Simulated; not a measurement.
**YS: how the settings move a single-point run**

Aim: see which settings change the result for YS, by how much, and at what cost.

Method: reference: DFT, PBE, all-electron LAPW, scalar-relativistic.

1 further run of the same task is left out (it didn't finish).

### Step 1. The structure to begin with

The structure is cubic, space group Fm-3m (No. 225). The conventional cell has a = 5.525 Å, b = 5.525 Å, c = 5.525 Å, α = 90.00°, β = 90.00°, γ = 90.00°. Around Y (site symmetry m-3m) lie 6 S at 2.76 Å. S (site symmetry m-3m) is surrounded by 6 Y at 2.76 Å.

As a file:

```xyz
2
Lattice="0.0000 2.7625 2.7625 2.7625 0.0000 2.7625 2.7625 2.7625 0.0000" Properties=species:S:1:pos:R:3 pbc="T T T"
Y     2.7625    2.7625    2.7625
S     0.0000    0.0000    0.0000
```

### Step 2. Reference

Contents of input.yaml:

```yaml
crystal:
  lattice:
    - [0.0, 2.7624959638, 2.7624959638]
    - [2.7624959638, 0.0, 2.7624959638]
    - [2.7624959638, 2.7624959638, 0.0]
  atoms:
    - { symbol: "Y", position: [0.5, 0.5, 0.5] }
    - { symbol: S, position: [0.0, 0.0, 0.0] }
kpoints:
  mp_grid: { grid: [11, 11, 11] }
  band_path:
    path:
      - [0.0, 0.0, 0.0]
      - [0.5, 0.0, 0.5]
      - [0.625, 0.25, 0.625]
      - [0.375, 0.375, 0.75]
      - [0.0, 0.0, 0.0]
      - [0.5, 0.5, 0.5]
      - [0.5, 0.25, 0.75]
      - [0.5, 0.0, 0.5]
    npoints: 14
scf:
  occupations: { method: fermi_dirac, width: 0.05 }
hamiltonian:
  xc: pbe
  pseudopotentials: { kind: all_electron, lapw: { basis_error: 0.001 } }
output:
  forces: true
  stress: true
  eigenvalues: true
  populations: true
```

Command:

```
$ dft run input.yaml --threads 1 --pin off --max-ram 2048MiB --backend cpu --events-out ev --progress --plain --runs-dir out
```

From the output:

```text
[...]
Basis set: ecut = 189.26808726248757 eV, 259 PW (Γ), exchange–correlation at level 2
[...]
k-points: 56 of 1331
[...]
SCF iter   1: F=—  HF=-102986.252582 eV  |F-HF|=—  |Δ(HF+E_count)|=         —  Δρ=2.76e-2  dr2=6.31e-1  ethr=1.54e-3  ⟨swp⟩=2.0  Hψ=8856  notcnv=0
preconditioner: auto → Kerker (q_TF=auto, 2.716 Å⁻¹)  [metal: Δε(μ)=0.017 eV  Ē_g=9.810 eV  σ=0.050 eV  W_gap=0.09  n_scr=14 (ndim 8)  ℏωp=17.2 eV  f_vac=0.000  D(μ)=0.96/eV (n_scr^D=8)]
SCF iter   2: F=—  HF=-102986.078631 eV  |F-HF|=—  |Δ(HF+E_count)|=   1.74e-1  Δρ=1.57e-2  dr2=2.12e-1  ethr=1.54e-3  ⟨swp⟩=2.0  Hψ=4336  notcnv=0
[...]
SCF iter   8: F=—  HF=-102986.052569 eV  |F-HF|=—  |Δ(HF+E_count)|=   8.50e-8  Δρ=2.20e-5  dr2=3.34e-7  ethr=7.05e-9  ⟨swp⟩=3.0  Hψ=4362  notcnv=0
SCF iter   9: F=-102986.052569 eV  HF=-102986.052569 eV  |F-HF|=4.42e-8  |Δ(HF+E_count)|=   3.53e-8  Δρ=8.62e-6  dr2=5.73e-8  ethr=8.14e-10  ⟨swp⟩=2.0  Hψ=4249  notcnv=0
[...]
SCF converged after 9 iterations
Free energy (F): -102986.052569 eV
[...]
E sigma→0 (E₀):  -102986.048227 eV
[...]
Fermi energy:    13.730851 eV
[...]
  P = ⅓ Tr σ = 0.2699 GPa (2.699 kbar)
[...]
```

Wall time 18 s (1 thread of Arm Neoverse V1, shared host); peak memory 0.31 GiB.

### Step 3. Changed: mp_grid.shift [0.5, 0.5, 0.5]

input.yaml: that of step 2 with these lines changed.

```diff
@@ -9,3 +9,3 @@
 kpoints:
-  mp_grid: { grid: [11, 11, 11] }
+  mp_grid: { grid: [11, 11, 11], shift: [0.5, 0.5, 0.5] }
   band_path:
```

Command:

```
$ dft run input.yaml --threads 1 --pin off --max-ram 2048MiB --backend cpu --events-out ev --progress --plain --runs-dir out
```

What it wrote:

```text
Warning: crystal.symmetry: narrowed to the stabiliser of the k-point mesh — unitary ops 48 → 12; excluded 36 operations that carry a point of the 11×11×11 mesh (shift [0.5, 0.5, 0.5]) off the mesh (the run samples exactly the mesh kpoints.mp_grid names, as under crystal.symmetry.detect: false, and its converged state has the mesh's symmetry, not the crystal's; ε∞, the Born charges and the force constants of a linear response (`dielectric:` by the response, `phonons.method: dfpt`) are averaged over those of the crystal's operations that the state keeps within a tolerance, where `mesh_tensors`, `unaveraged_element` or `gamma_mean_max_change_ev_ang2` stands beside them; a row that `dielectric.field_direction` solves alone is averaged likewise, with nothing beside; a Γ-centred mesh of equal divisions is mapped onto itself by every operation and keeps the whole group, as does a half-shifted one under kpoints.further_shifts: images)
Y: projections on atomic orbitals take those of the free atom 1s2 2s2 2p6 3s2 3p6 3d10 4s2 4p6 4d1 5s2, of charge +0.00 (hamiltonian.pseudopotentials.projection_atoms)
S: projections on atomic orbitals take those of the free atom 1s2 2s2 2p6 3s2 3p4, of charge +0.00 (hamiltonian.pseudopotentials.projection_atoms)
LAPW: plane waves up to 7.048 Å⁻¹, error target 1.0e-3 eV per atom; small_component_spin mean_spin; S in spheres of 1.262 Å, 14 of its electrons in bands, Dirac shells []; Y in spheres of 1.500 Å, 27 of its electrons in bands, Dirac shells []
Engine: dft
Pseudopotentials: kind: all_electron
Pseudopotential: Y, LAPW, valence charge 27, Koelling and Harmon's equation, gaussian nucleus
Pseudopotential: S, LAPW, valence charge 14, Koelling and Harmon's equation, gaussian nucleus
Functional definition: PBE
  parameter kappa = 0.804
  parameter beta = 0.06672455060314922
  exchange = pbe_x(kappa = kappa, mu = beta*pi^2/3)
  correlation = pbe_c(beta = beta)
Crystal: 2 atoms, lattice volume = 42.163 Å³
Basis set: ecut = 189.26808726248757 eV, 259 PW (Γ), exchange–correlation at level 2
Bands: 25, of which v1, the nominal top of the filled ones, is band 21 counted from 1 (20 counted from 0)
Symmetry: 12 space group operations
k-points: 146 of 1331
Non-local potential: Y, projectors of the file, none
Non-local potential: S, projectors of the file, none
Initial density: superposition of atomic densities (chi_scale 0.1, normalization cell, long waves kept (reshape's long-wave potential 0.00 eV rms))
Initial wavefunctions: plane waves of lowest kinetic energy (no species holds an atomic orbital)
Functional: x = pbe(κ = 0.804, μ = 0.2195149727645171), c = pbe(β = 0.06672455060314922)
iter 1 solved again at ethr=1.53e-3 eV; its pass at ethr=1.00e-1 eV (dr2=6.27e-1 eV) is discarded
SCF iter   1: F=—  HF=-102986.253476 eV  |F-HF|=—  |Δ(HF+E_count)|=         —  Δρ=2.75e-2  dr2=6.28e-1  ethr=1.53e-3  ⟨swp⟩=2.0  Hψ=23067  notcnv=0
preconditioner: auto → Kerker (q_TF=auto, 2.716 Å⁻¹)  [metal: Δε(μ)=0.034 eV  Ē_g=9.817 eV  σ=0.050 eV  W_gap=0.17  n_scr=14 (ndim 8)  ℏωp=17.2 eV  f_vac=0.000  D(μ)=0.99/eV (n_scr^D=8)]
SCF iter   2: F=—  HF=-102986.081028 eV  |F-HF|=—  |Δ(HF+E_count)|=   1.72e-1  Δρ=1.56e-2  dr2=2.11e-1  ethr=1.53e-3  ⟨swp⟩=2.0  Hψ=11296  notcnv=0
SCF iter   3: F=—  HF=-102986.058021 eV  |F-HF|=—  |Δ(HF+E_count)|=   2.30e-2  Δρ=8.85e-3  dr2=6.98e-2  ethr=5.14e-4  ⟨swp⟩=2.0  Hψ=11287  notcnv=0
iter 4 solved again at ethr=1.84e-6 eV; its pass at ethr=1.70e-4 eV (dr2=7.53e-4 eV) is discarded
SCF iter   4: F=—  HF=-102986.056521 eV  |F-HF|=—  |Δ(HF+E_count)|=         —  Δρ=1.70e-3  dr2=7.56e-4  ethr=1.84e-6  ⟨swp⟩=2.0  Hψ=18864  notcnv=0
the basis was enlarged: its passes take 294.6 KiB over the memory plan, 1 of 1 planned eigensolver slots
SCF iter   5: F=—  HF=-102986.055207 eV  |F-HF|=—  |Δ(HF+E_count)|=   1.31e-3  Δρ=4.84e-4  dr2=7.26e-5  ethr=1.84e-6  ⟨swp⟩=3.0  Hψ=11483  notcnv=0
SCF iter   6: F=—  HF=-102986.055218 eV  |F-HF|=—  |Δ(HF+E_count)|=   1.08e-5  Δρ=2.21e-4  dr2=2.63e-5  ethr=1.77e-7  ⟨swp⟩=2.7  Hψ=11181  notcnv=0
SCF iter   7: F=—  HF=-102986.055223 eV  |F-HF|=—  |Δ(HF+E_count)|=   5.46e-6  Δρ=6.92e-5  dr2=2.97e-6  ethr=6.42e-8  ⟨swp⟩=2.8  Hψ=11181  notcnv=0
SCF iter   8: F=—  HF=-102986.055223 eV  |F-HF|=—  |Δ(HF+E_count)|=   3.79e-8  Δρ=2.22e-5  dr2=3.39e-7  ethr=7.23e-9  ⟨swp⟩=3.0  Hψ=11350  notcnv=0
SCF iter   9: F=-102986.055223 eV  HF=-102986.055223 eV  |F-HF|=4.37e-8  |Δ(HF+E_count)|=   3.59e-8  Δρ=8.68e-6  dr2=5.82e-8  ethr=8.26e-10  ⟨swp⟩=2.0  Hψ=11065  notcnv=0
SCF 1 converged in 9 iterations: F = -102986.055223 eV  dr2 = 5.82e-8
NSCF: frozen V_eff on 99 k-points
SCF converged after 9 iterations
Free energy (F): -102986.055223 eV
Harris-Foulkes:  -102986.055223 eV  (|F-HF|=4.37e-8)
Internal energy: -102986.047609 eV  (E = F + TS)
E sigma→0 (E₀):  -102986.051416 eV
Entropy (-TS):   -0.007614 eV (-3.807 meV/atom)
Fermi energy:    13.779119 eV
--- Per-component energies (eV) ---
  E_band       = -4205.805778
  E_kinetic    = 105913.239222
  E_xc         = -3685.873569
  E_electrostatic = -205213.413263  (all electrons and nuclei)
  E_smearing   = -0.007614  (= −TS)
  E_closure    = 0.000000  (closes the sum)
  E_atoms      = -102973.314341  (free atoms, spherical and without spin; not in F)
  Σ components = -102986.055223   (vs F -102986.055223, Δ=0.00e0)
  Basis errors (estimates in eV, not in F): energy 3.0e-4 per atom: plane waves 2.6e-4 (1.5e-4 summed), levels above the bands 1.0e-15, relativity 4.2e-8, radial functions 4.0e-5, core shells 2.9e-7; eigenvalues (radial functions only) 2.5e-6; not estimated: angular momenta, meshes, grids; target (lapw.basis_error) 1.0e-3; muffin-tin radii S 1.262 Å, Y 1.500 Å
--- Forces (eV/Å), atoms counted from 1 ---
  atom   1  Y     -0.00000000    -0.00000000     0.00000000
  atom   2  S     -0.00000000    -0.00000000    -0.00000000
  max |Σ_I F_I| component: 7.89e-31 eV/Å
--- Stress (GPa, compression-positive) ---
        0.229916      -0.057025      -0.057025
       -0.057025       0.229916      -0.057025
       -0.057025      -0.057025       0.229916
  P = ⅓ Tr σ = 0.2299 GPa (2.299 kbar)
--- Band table (eV; the first three rows and the last of 146) ---
  k-point 0: bands = ["-268.1137", "-268.1136", "-268.1136", "-193.2974", "-138.0679", "-138.0676", "-138.0676", "-132.7218", "-132.7218", "-132.7188", "-132.7188", "-132.7188", "-29.7011", "-9.6493", "-9.6396", "-9.6396", "-1.3173", "10.1580", "10.2203", "10.2203", "13.6091", "13.6232", "13.6232", "14.4864", "14.4864"]
  k-point 1: bands = ["-268.1137", "-268.1136", "-268.1136", "-193.2974", "-138.0679", "-138.0676", "-138.0676", "-132.7218", "-132.7218", "-132.7188", "-132.7188", "-132.7188", "-29.6984", "-9.6898", "-9.6492", "-9.6400", "-1.2026", "9.5714", "9.8823", "10.0550", "13.6692", "13.7430", "13.9858", "14.6792", "15.1304"]
  k-point 2: bands = ["-268.1137", "-268.1136", "-268.1136", "-193.2974", "-138.0679", "-138.0676", "-138.0676", "-132.7218", "-132.7218", "-132.7188", "-132.7188", "-132.7188", "-29.6924", "-9.7829", "-9.6591", "-9.6453", "-0.9454", "8.6599", "9.3869", "9.5766", "13.8465", "14.1570", "14.5217", "15.5089", "16.2226"]
  k-point 145: bands = ["-268.1137", "-268.1136", "-268.1136", "-193.2974", "-138.0679", "-138.0676", "-138.0676", "-132.7218", "-132.7218", "-132.7188", "-132.7188", "-132.7188", "-29.6752", "-10.0425", "-9.6691", "-9.6691", "-0.1176", "6.6823", "8.5069", "8.5069", "15.7271", "16.3557", "16.4602", "16.4602", "19.5622"]
--- Löwdin populations: 2 sites ---
  site symbol       q [e]
     0      Y     38.6510
     1      S     16.2711
  spilling = 0.001417 (of n_electrons = 55.000000)
```

Run time: 36 s. Hardware: 1 thread of Arm Neoverse V1, shared host; peak memory 0.45 GiB.

Changing the k-point mesh moves the energy by -1.3 meV/atom. Sampling errors of the energy have no fixed sign. Cost: 36 s against 18 s.

### Step 4. Side by side

| run | ending | energy change | pressure (GPa) | gap (eV) | force (eV/Å) | cycles | time |
| --- | --- | --- | --- | --- | --- | --- | --- |
| reference | converged | 0 | 0.3 | 0.00 | 0.00 | 9 | 18 s |
| 1: mp_grid.shift [0.5, 0.5, 0.5] | converged | -1.3 meV/atom | 0.2 | 0.00 | 0.00 | 9 | 36 s |

Residual by cycle in the longest SCF loop of each run; runs are numbered as in the table. The quantity is the density residual dr2, in eV.

```csv
cycle,reference,run 1
1,0.631,0.628
2,0.212,0.211
3,0.0701,0.0698
4,7.6e-4,7.6e-4
5,7.4e-5,7.3e-5
6,2.7e-5,2.6e-5
7,2.9e-6,3.0e-6
8,3.3e-7,3.4e-7
9,5.7e-8,5.8e-8
```

What this shows: Changing the k-point mesh moves the energy by -1.3 meV/atom. Sampling errors of the energy have no fixed sign. Cost: 36 s against 18 s.
